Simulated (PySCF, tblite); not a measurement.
**C4H12GaNO: geometry, infrared bands and NMR shifts**

What infrared bands and NMR shifts should C4H12GaNO (`C[NH][GaH][O]C(C)C`) show?

Programs: tblite 0.8.0 and PySCF 2.14.0, with density-fitted response routines of our own. Each step states its level of theory. These are calculated values for one molecule in the gas phase, unless marked as measured. Atoms count from 0, in the outputs and in this text.

### Step 1. The molecule as given

19 atoms, charge 0, multiplicity 1; geometry from: force field or distance geometry start.

Bonds of the start (Å): C0–N1 1.46, N1–Ga2 1.77, Ga2–O3 1.81, O3–C4 1.40, C4–C5 1.51, C4–C6 1.50, C0–H7 1.10, C0–H8 1.10, C0–H9 1.09, N1–H10 1.04, Ga2–H11 1.66, C4–H12 1.10, C5–H13 1.11, C5–H14 1.11, C5–H15 1.14, C6–H16 1.11, C6–H17 1.12, C6–H18 1.13.

### Step 2. Optimising the geometry with GFN2-xTB

What the job is given:

```
{"job": {"kind": "relax", "xc": "GFN2-xTB", "basis": "xTB"}, "charge": 0, "multiplicity": 1}
C      3.427000     0.814000    -0.365500
N      2.151000     0.747300    -1.072600
Ga     1.158700    -0.453600    -0.232400
O     -0.249500    -0.176800     0.864900
C     -1.515500    -0.259200     0.281200
C     -2.293400    -1.401200     0.884700
C     -2.186600     1.074000     0.423700
H      3.323900     1.464700     0.519800
H      3.728700    -0.186000    -0.013200
H      4.236200     1.212100    -0.972800
H      2.366700     0.421100    -2.035900
H      1.730000    -1.959400    -0.617800
H     -1.355100    -0.471700    -0.789100
H     -2.110800    -2.281300     0.229700
H     -3.387300    -1.198300     0.926000
H     -1.925600    -1.660000     1.928700
H     -1.819300     1.797700    -0.332000
H     -1.985400     1.565300     1.411200
H     -3.303700     0.960400     0.342100
```

Launch:

```
> OMP_NUM_THREADS=1 python probes_run.py task.json out
```

This one command runs all jobs of the session in turn.

**Question.** This job is followed by: GFN2-xTB harmonic vibrations, gas phase; GIAO PBE0/pcSseg-1 NMR shielding, non-relativistic, gas phase. Predict these results of the whole session: strongest single infrared mode (GFN2-xTB); zero-point energy (GFN2-xTB); 13C shifts against TMS (PBE0/pcSseg-1, means over atoms taken as alike); 1H shifts against TMS (PBE0/pcSseg-1, means over atoms taken as alike); 15N shifts against NH3 (PBE0/pcSseg-1); 17O shifts against H2O (PBE0/pcSseg-1); shieldings of Ga (PBE0/pcSseg-1).

**Answer**, as computed:

```
                                                               quantity                             value
                              strongest single infrared mode (GFN2-xTB)             1713 cm⁻¹, 305 km/mol
                                           zero-point energy (GFN2-xTB)                     95.7 kcal/mol
13C shifts against TMS (PBE0/pcSseg-1, means over atoms taken as alike)              73.8, 35.7, 31.1 ppm
 1H shifts against TMS (PBE0/pcSseg-1, means over atoms taken as alike)  5.38, 4.50, 3.13, 1.81, 1.25 ppm
                                 15N shifts against NH3 (PBE0/pcSseg-1)                          64.7 ppm
                                 17O shifts against H2O (PBE0/pcSseg-1)                         121.7 ppm
                                       shieldings of Ga (PBE0/pcSseg-1)                    Ga2 1424.2 ppm
```

In words: The optimisation took 164 steps and gained 1.324 eV; among the close pairs (by a distance rule), Ga2–H11 changed most, from 1.656 to 1.540 Å. All 51 modes are real, so the xTB geometry is a minimum. The strongest single mode, at 1713 cm⁻¹, moves mainly H11. GFN2-xTB is a fitted tight-binding method: band positions and strengths are rough. Its intensities can rank the bands wrongly. At PBE0/pcSseg-1: The largest span, 269 ppm, is at Ga2, where the paramagnetic term is -1222 ppm. Spin-orbit coupling is left out, which matters for shieldings and couplings at and beside the heavy atoms.

Wall times with 19 atoms in the input: PBE0/pcSseg-1 NMR shielding in PySCF, 71 s, on one thread of Arm Neoverse N1. Each time covers all that its run computed. The hosts were shared, so the times are rough.
